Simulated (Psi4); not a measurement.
# SVWN5/def2-SVP (core potential) run of InN2H5 (SMILES [NH2][InH][NH2])

What is the vertical singlet–triplet gap of InN2H5 at SVWN5/def2-SVP (core potential)? 

The results are computed with Psi4 1.11.

## (1) Starting point

InN2H5 has 8 atoms, charge 0, and is taken as a singlet. SMILES: `[NH2][InH][NH2]`. Geometry: relaxed at PBE0-D4/def2-TZVP.

Bond lengths: N1–In2 2.018 Å, In2–N3 2.018 Å, N1–H4 1.008 Å, N1–H5 1.008 Å, In2–H6 1.703 Å, N3–H7 1.008 Å, N3–H8 1.008 Å. Angles: N1–In2–N3 112.7°, N1–In2–H6 123.6°, N3–In2–H6 123.6°, In2–N1–H4 119.3°, In2–N1–H5 119.7°, In2–N3–H7 119.7°, In2–N3–H8 119.3°, H4–N1–H5 109.6°, H7–N3–H8 109.6°.

## (2) Energy and gradient at SVWN5/def2-SVP (core potential)

Contents of h5inn2.xyz:

```xyz
8
H5InN2
N     -0.969700     0.858000    -1.127000
In     0.248000     0.564800     0.455500
N      0.742700    -1.375200     0.709600
H     -1.482100     0.076800    -1.506600
H     -1.538200     1.689200    -1.171800
H      0.799000     1.819200     1.467500
H      1.570900    -1.614700     1.231800
H      0.629500    -2.018100    -0.059000
```

Contents of h5inn2.py:

```python
import psi4

psi4.set_memory(1600000000)
psi4.set_num_threads(1)
psi4.set_output_file('psi4.out', False)

with open('h5inn2.xyz') as f:
    atoms = ''.join(f.readlines()[2:])
molecule = psi4.geometry('0 1\n' + atoms + 'symmetry c1\nno_reorient\nno_com')

options = {'basis': 'def2-SVP', 'reference': 'rks', 'puream': True, 'e_convergence': 1e-09, 'd_convergence': 1e-08, 'scf_type': 'pk', 'dft_radial_points': 99, 'dft_spherical_points': 590}
psi4.set_options(options)

e_tot, wfn = psi4.gradient("scf", dft_functional={"name": "SVWN5", "x_functionals": {"LDA_X": {}}, "c_functionals": {"LDA_C_VWN": {}}}, return_wfn=True)
print('gradient / Eh bohr^-1')
print(e_tot.np.round(6))
print(f'energy = {wfn.energy():.10f} Eh')
for k, v in sorted(psi4.core.scalar_variables().items()):
    print(f'{k:45s} {v:18.10f}')
```

The run is started by

```bash
$ python h5inn2.py
```

psi4.out:

```text
Psi4 1.11 release

gradient() will perform analytic gradient computation.

   => Loading Basis Set <=

    Name: DEF2-SVP
    Role: ORBITAL
    Keyword: BASIS

    !!!  WARNING: ECP capability is in beta. Please check occupations closely.  !!!

         ---------------------------------------------------------
                                   SCF
                              RKS Reference
                        1 Threads,   1525 MiB Core
         ---------------------------------------------------------

  ==> Geometry <==

    Molecular point group: c1
    Full point group: C1

    Geometry (in Angstrom), charge = 0, multiplicity = 1:

       Center              X                  Y                   Z               Mass
    ------------   -----------------  -----------------  -----------------  -----------------
         N           -0.969700000000     0.858000000000    -1.127000000000    14.003074004430
         IN           0.248000000000     0.564800000000     0.455500000000   114.903878776000
         N            0.742700000000    -1.375200000000     0.709600000000    14.003074004430
         H           -1.482100000000     0.076800000000    -1.506600000000     1.007825032230
         H           -1.538200000000     1.689200000000    -1.171800000000     1.007825032230
         H            0.799000000000     1.819200000000     1.467500000000     1.007825032230
         H            1.570900000000    -1.614700000000     1.231800000000     1.007825032230
         H            0.629500000000    -2.018100000000    -0.059000000000     1.007825032230

  Running in c1 symmetry.

  Rotational constants: A =      0.20819  B =      0.17226  C =      0.09458 [cm^-1]
  Rotational constants: A =   6241.44874  B =   5164.16103  C =   2835.52586 [MHz]
  Nuclear repulsion =  130.554365533382651

  Charge       = 0
  Multiplicity = 1
  Electrons    = 40
  Nalpha       = 20
  Nbeta        = 20

  ==> Algorithm <==

  SCF Algorithm Type is PK.
  DIIS enabled.
  MOM disabled.
  Fractional occupation disabled.
  Guess Type is SAD.
  Energy threshold   = 1.00e-09
  Density threshold  = 1.00e-08
  Integral threshold = 1.00e-12

  ==> Primary Basis <==

  Basis Set: DEF2-SVP
    Blend: DEF2-SVP
    Number of shells: 37
    Number of basis functions: 79
    Number of Cartesian functions: 83
    Spherical Harmonics?: true
    Max angular momentum: 2

  Core potential: DEF2-SVP
    Number of shells: 4
    Number of ECP primitives: 18
    Number of ECP core electrons: 28
    Max angular momentum: 3

  ==> DFT Potential <==

   => LibXC <=

    Version 7.1.2

   => Composite Functional: SVWN5 <=

    Slater exchange
    Vosko, Wilk & Nusair (VWN5)

    Deriv               =              1
    GGA                 =          FALSE
    Meta                =          FALSE

    Exchange Hybrid     =          FALSE
    MP2 Hybrid          =          FALSE

   => Exchange Functionals <=

    1.0000         XC_LDA_X

   => Correlation Functionals <=

    1.0000     XC_LDA_C_VWN

   => LibXC Density Thresholds  <==

    XC_LDA_C_VWN:  1.00E-15
    XC_LDA_X:  1.00E-15

   => Molecular Quadrature <=

    Radial Scheme          =       TREUTLER
    Pruning Scheme         =           NONE
    Nuclear Scheme         =       TREUTLER

    Blocking Scheme        =         OCTREE
    BS radius alpha        =              1
    Pruning alpha          =              1
    Radial Points          =             99
    Spherical Points       =            590
    Total Points           =         445915
    Total Blocks           =           3190
    Max Points             =            256
    Max Functions          =             78
    Weights Tolerance      =       1.00E-15

  ==> Integral Setup <==

  Using in-core PK algorithm.
   Calculation information:
      Number of atoms:                   8
      Number of AO shells:              37
      Number of primitives:             72
      Number of atomic orbitals:        83
      Number of basis functions:        79

      Integral cutoff                 1.00e-12
      Number of threads:                 1

  Performing in-core PK
  Using 9988760 doubles for integral storage.
  We computed 230663 shell quartets total.
  Whereas there are 247456 unique shell quartets.

  ==> DiskJK: Disk-Based J/K Matrices <==

    J tasked:                  Yes
    K tasked:                   No
    wK tasked:                  No
    Memory [MiB]:              953
    Schwarz Cutoff:          1E-12

  Cached 100.0% of DFT collocation blocks in 0.187 [GiB].

  Minimum eigenvalue in the overlap matrix is 1.8784190435E-02.
  Reciprocal condition number of the overlap matrix is 4.0129993942E-03.
    Using symmetric orthogonalization.

  ==> Pre-Iterations <==

  SCF Guess: Superposition of Atomic Densities via on-the-fly atomic UHF (no occupation information).

   -------------------------
    Irrep   Nso     Nmo
   -------------------------
     A         79      79
   -------------------------
    Total      79      79
   -------------------------

  ==> Iterations <==

                        Total Energy        Delta E     RMS |[F,P]|

   @RKS iter SAD:  -300.09921112600591   -3.00099e+02   0.00000e+00
   @RKS iter   1:  -300.54399707503694   -4.44786e-01   1.64078e-02 DIIS/ADIIS
   @RKS iter   2:  -296.14323118334880    4.40077e+00   3.16704e-02 DIIS/ADIIS
   @RKS iter   3:  -301.24567933372276   -5.10245e+00   3.37148e-03 DIIS/ADIIS
   @RKS iter   4:  -301.28381134109918   -3.81320e-02   2.20345e-03 DIIS/ADIIS
   @RKS iter   5:  -301.29931220609802   -1.55009e-02   1.34097e-03 DIIS/ADIIS
   @RKS iter   6:  -301.30483766388289   -5.52546e-03   3.25476e-04 DIIS/ADIIS
   @RKS iter   7:  -301.30515473078231   -3.17067e-04   8.24940e-05 DIIS
   @RKS iter   8:  -301.30517593849578   -2.12077e-05   1.70552e-05 DIIS
   @RKS iter   9:  -301.30517718098849   -1.24249e-06   3.18467e-06 DIIS
   @RKS iter  10:  -301.30517721582419   -3.48357e-08   4.80567e-07 DIIS
   @RKS iter  11:  -301.30517721661346   -7.89271e-10   5.91083e-08 DIIS
   @RKS iter  12:  -301.30517721662420   -1.07434e-11   9.91413e-09 DIIS
  Energy and wave function converged.

  ==> Post-Iterations <==

   Electrons on quadrature grid:
      Ntotal   =   40.0000000754 ; deviation = 7.540e-08

    Orbital Energies [Eh]
    ---------------------

    Doubly Occupied:

       1A    -13.830814     2A    -13.830762     3A     -4.446538
       4A     -2.894967     5A     -2.888188     6A     -2.886825
       7A     -0.733634     8A     -0.733082     9A     -0.672787
      10A     -0.666363    11A     -0.665648    12A     -0.658243
      13A     -0.650458    14A     -0.411444    15A     -0.406091
      16A     -0.393885    17A     -0.295228    18A     -0.272101
      19A     -0.210694    20A     -0.188929

    Virtual:

      21A     -0.040898    22A     -0.031495    23A      0.010044
      24A      0.057841    25A      0.083339    26A      0.112258
      27A      0.124140    28A      0.124311    29A      0.150122
      30A      0.164200    31A      0.211888    32A      0.246469
      33A      0.324761    34A      0.362517    35A      0.413594
      36A      0.454995    37A      0.500164    38A      0.580443
      39A      0.595208    40A      0.597649    41A      0.648658
      42A      0.738684    43A      0.752209    44A      0.772006
      45A      0.808268    46A      0.813917    47A      0.835007
      48A      0.908965    49A      0.984974    50A      1.026308
      51A      1.243817    52A      1.324462    53A      1.436846
      54A      1.480254    55A      1.513126    56A      1.531656
      57A      1.680241    58A      1.687962    59A      1.725990
      60A      1.826953    61A      1.850528    62A      2.061311
      63A      2.065808    64A      2.071295    65A      2.074222
      66A      2.437374    67A      2.443235    68A      2.518043
      69A      2.542653    70A      2.661317    71A      2.666324
      72A      3.018259    73A      3.034883    74A      3.268308
      75A      3.269633    76A     15.744799    77A     16.411095
      78A     17.031261    79A     60.927983

    Final Occupation by Irrep:
              A
    DOCC [    20 ]
    NA   [    20 ]
    NB   [    20 ]

  @RKS Final Energy:  -301.30517721662420

   => Energetics <=

    Nuclear Repulsion Energy =            130.5543655333826507
    One-Electron Energy =                -746.9482036205788518
    Two-Electron Energy =                 346.1957607555885943
    DFT Exchange-Correlation Energy =     -31.1070998850166269
    Empirical Dispersion Energy =           0.0000000000000000
    VV10 Nonlocal Energy =                  0.0000000000000000
    Total Energy =                       -301.3051772166242017

Computation Completed

Properties will be evaluated at   0.000000,   0.000000,   0.000000 [a0]

Properties computed using the SCF density matrix

 Multipole Moments:

 ------------------------------------------------------------------------------------
     Multipole            Electronic (a.u.)      Nuclear  (a.u.)        Total (a.u.)
 ------------------------------------------------------------------------------------

 L = 1.  Multiply by 2.5417464519 to convert [e a0] to [Debye]
 Dipole X            :         -6.8848734            6.7994236           -0.0854498
 Dipole Y            :        -15.6762451           15.4821482           -0.1940969
 Dipole Z            :        -12.6390271           12.4827749           -0.1562522
 Magnitude           :                                                    0.2634199

 ------------------------------------------------------------------------------------

	total time  =          7 seconds =       0.12 minutes

         ------------------------------------------------------------
                                   SCF GRAD
         ------------------------------------------------------------

  ==> Geometry <==

    Molecular point group: c1
    Full point group: C1

    Geometry (in Angstrom), charge = 0, multiplicity = 1:

       Center              X                  Y                   Z               Mass
    ------------   -----------------  -----------------  -----------------  -----------------
         N           -0.969700000000     0.858000000000    -1.127000000000    14.003074004430
         IN           0.248000000000     0.564800000000     0.455500000000   114.903878776000
         N            0.742700000000    -1.375200000000     0.709600000000    14.003074004430
         H           -1.482100000000     0.076800000000    -1.506600000000     1.007825032230
         H           -1.538200000000     1.689200000000    -1.171800000000     1.007825032230
         H            0.799000000000     1.819200000000     1.467500000000     1.007825032230
         H            1.570900000000    -1.614700000000     1.231800000000     1.007825032230
         H            0.629500000000    -2.018100000000    -0.059000000000     1.007825032230

  Nuclear repulsion =  130.554365533382651

  ==> Basis Set <==

  Basis Set: DEF2-SVP
    Blend: DEF2-SVP
    Number of shells: 37
    Number of basis functions: 79
    Number of Cartesian functions: 83
    Spherical Harmonics?: true
    Max angular momentum: 2

  Core potential: DEF2-SVP
    Number of shells: 4
    Number of ECP primitives: 18
    Number of ECP core electrons: 28
    Max angular momentum: 3

  ==> DirectJKGrad: Integral-Direct SCF Gradients <==

    Gradient:                    1
    J tasked:                  Yes
    K tasked:                   No
    wK tasked:                  No
    Integrals threads:           1
    Schwarz Cutoff:          1E-12

  ==> DFT Potential <==

   => LibXC <=

    Version 7.1.2

   => Composite Functional: SVWN5 <=

    Slater exchange
    Vosko, Wilk & Nusair (VWN5)

    Deriv               =              1
    GGA                 =          FALSE
    Meta                =          FALSE

    Exchange Hybrid     =          FALSE
    MP2 Hybrid          =          FALSE

   => Exchange Functionals <=

    1.0000         XC_LDA_X

   => Correlation Functionals <=

    1.0000     XC_LDA_C_VWN

   => LibXC Density Thresholds  <==

    XC_LDA_C_VWN:  1.00E-15
    XC_LDA_X:  1.00E-15

   => Molecular Quadrature <=

    Radial Scheme          =       TREUTLER
    Pruning Scheme         =           NONE
    Nuclear Scheme         =       TREUTLER

    Blocking Scheme        =         OCTREE
    BS radius alpha        =              1
    Pruning alpha          =              1
    Radial Points          =             99
    Spherical Points       =            590
    Total Points           =         445915
    Total Blocks           =           3190
    Max Points             =            256
    Max Functions          =             78
    Weights Tolerance      =       1.00E-15

  -Total Gradient:
     Atom            X                  Y                   Z
    ------   -----------------  -----------------  -----------------
       1       -0.014321684606     0.001389735708    -0.006923444632
       2        0.000513838707     0.001165468200     0.000943587977
       3        0.009366259503    -0.012784043120    -0.002229982391
       4        0.006334503958     0.012067669068     0.005507344534
       5        0.007063104492    -0.012804343212     0.000134417996
       6       -0.000136344192    -0.000313910872    -0.000250145230
       7       -0.011675079714     0.002411013759    -0.008557018402
       8        0.002858191460     0.008874761463     0.011380393241

	total time  =          2 seconds =       0.03 minutes
```

On the terminal:

```text
gradient / Eh bohr^-1
[[-0.014322  0.00139  -0.006923]
 [ 0.000514  0.001165  0.000944]
 [ 0.009366 -0.012784 -0.00223 ]
 [ 0.006335  0.012068  0.005507]
 [ 0.007063 -0.012804  0.000134]
 [-0.000136 -0.000314 -0.00025 ]
 [-0.011675  0.002411 -0.008557]
 [ 0.002858  0.008875  0.01138 ]]
energy = -301.3051772166 Eh
CURRENT ENERGY                                   -301.3051772166
CURRENT REFERENCE ENERGY                         -301.3051772166
DD SOLVATION ENERGY                                 0.0000000000
DFT FUNCTIONAL TOTAL ENERGY                      -301.3051772166
DFT TOTAL ENERGY                                 -301.3051772166
DFT VV10 ENERGY                                     0.0000000000
DFT XC ENERGY                                     -31.1070998850
GRID ELECTRONS ALPHA                               20.0000000377
GRID ELECTRONS BETA                                20.0000000377
GRID ELECTRONS TOTAL                               40.0000000754
NUCLEAR REPULSION ENERGY                          130.5543655334
ONE-ELECTRON ENERGY                              -746.9482036206
PCM POLARIZATION ENERGY                             0.0000000000
PE ENERGY                                           0.0000000000
SCF ITERATION ENERGY                             -301.3051772166
SCF ITERATIONS                                     12.0000000000
SCF TOTAL ENERGY                                 -301.3051772166
TWO-ELECTRON ENERGY                               346.1957607556
XC GRID RADIAL POINTS                              99.0000000000
XC GRID SPHERICAL POINTS                          590.0000000000
XC GRID TOTAL POINTS                           445915.0000000000
```

Wall time 10 s (1 thread of AMD EPYC 9R45 (Zen 5), shared host); peak memory 0.5 GiB.

(Continued in part 2 of 2.)
